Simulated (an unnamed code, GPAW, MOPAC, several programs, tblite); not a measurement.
AsSI (Janus 1T monolayer) from semi-empirical methods to plane-wave DFT

A free-standing Janus 1T monolayer of AsSI, relaxed with r2SCAN in the unnamed code, was computed with several methods. In-plane lattice: a = 3.820 Å, b = 3.820 Å, γ = 120.0°; thickness between the outer nuclei 3.22 Å. As has 3 S at 2.52 Å and 3 I at 2.98 Å; S has 3 As at 2.52 Å; I has 3 As at 2.98 Å. Spin-unpolarised throughout. Whether this structure exists isn't addressed.

```
CELL_PARAMETERS angstrom
3.82028 0.00000 0.00000
-1.91014 3.30846 0.00000
0.00000 0.00000 29.65385
ATOMIC_POSITIONS crystal
As 0.00000 0.00000 0.31226
S 0.33333 0.66667 0.35349
I 0.66667 0.33333 0.24476
```
Periodic in the plane only; c spans the vacuum.

Gaps and times are for a single point on this cell. Times are rough, from shared hosts (Arm Neoverse V2), and each method has its own mesh and cell size. PM6 (MOPAC), PM7 (MOPAC), GFN1-xTB (tblite), GFN2-xTB (tblite) treat a cluster of cells at its zone centre, which samples few k points: where these miss a band edge, the gap comes out too large for that reason alone. Gaps from k meshes are read at a limited set of points (mesh, symmetry points, PBE's band edges), so each method's own least gap may be somewhat smaller. xTB and the PM methods were fitted mostly to molecules, and can miss a solid's gap by electronvolts. Minimal bases can be far off for gaps. GLLB-SC's gap includes the derivative discontinuity. d marks a direct gap, i an indirect one (no mark: not told apart), a dash a value that wasn't computed or didn't pass its checks.

```json
{"method": "GFN1-xTB (tblite)", "kind": "tight binding", "gap (eV)": "2.94", "atoms computed": "27"}
{"method": "GFN2-xTB (tblite)", "kind": "tight binding", "gap (eV)": "2.09", "atoms computed": "27"}
{"method": "PM6 (MOPAC)", "kind": "semi-empirical", "gap (eV)": "4.39", "atoms computed": "27"}
{"method": "PM7 (MOPAC)", "kind": "semi-empirical", "gap (eV)": "6.47", "atoms computed": "27"}
{"method": "PBE/single zeta (GPAW)", "kind": "small basis", "gap (eV)": "1.54 i", "atoms computed": "3"}
{"method": "light PBE (260 eV and a coarse mesh)", "kind": "light plane-wave", "gap (eV)": "1.62 i", "atoms computed": "3", "processor time": "5.2 s"}
{"method": "PBE", "kind": "semilocal", "gap (eV)": "1.63 i", "atoms computed": "3", "processor time": "21 s"}
{"method": "GLLB-SC (GPAW)", "kind": "model potential", "gap (eV)": "2.65", "atoms computed": "3"}
{"method": "r2SCAN", "kind": "semilocal", "gap (eV)": "1.83 i", "atoms computed": "3", "processor time": "53 s"}
```

Against r2SCAN (1.83 eV) and with closed or daggered gaps left aside, the nearest gap at the points sampled is that of PBE (-0.20 eV) and the farthest that of PM7 (MOPAC) (+4.64 eV). r2SCAN is only a yardstick of convenience: semilocal gaps usually lie below measured ones, which GLLB-SC and hybrids aim to mend.

No spin-orbit coupling is included; it can move band edges with weight on the heavy atoms by tenths of an eV.
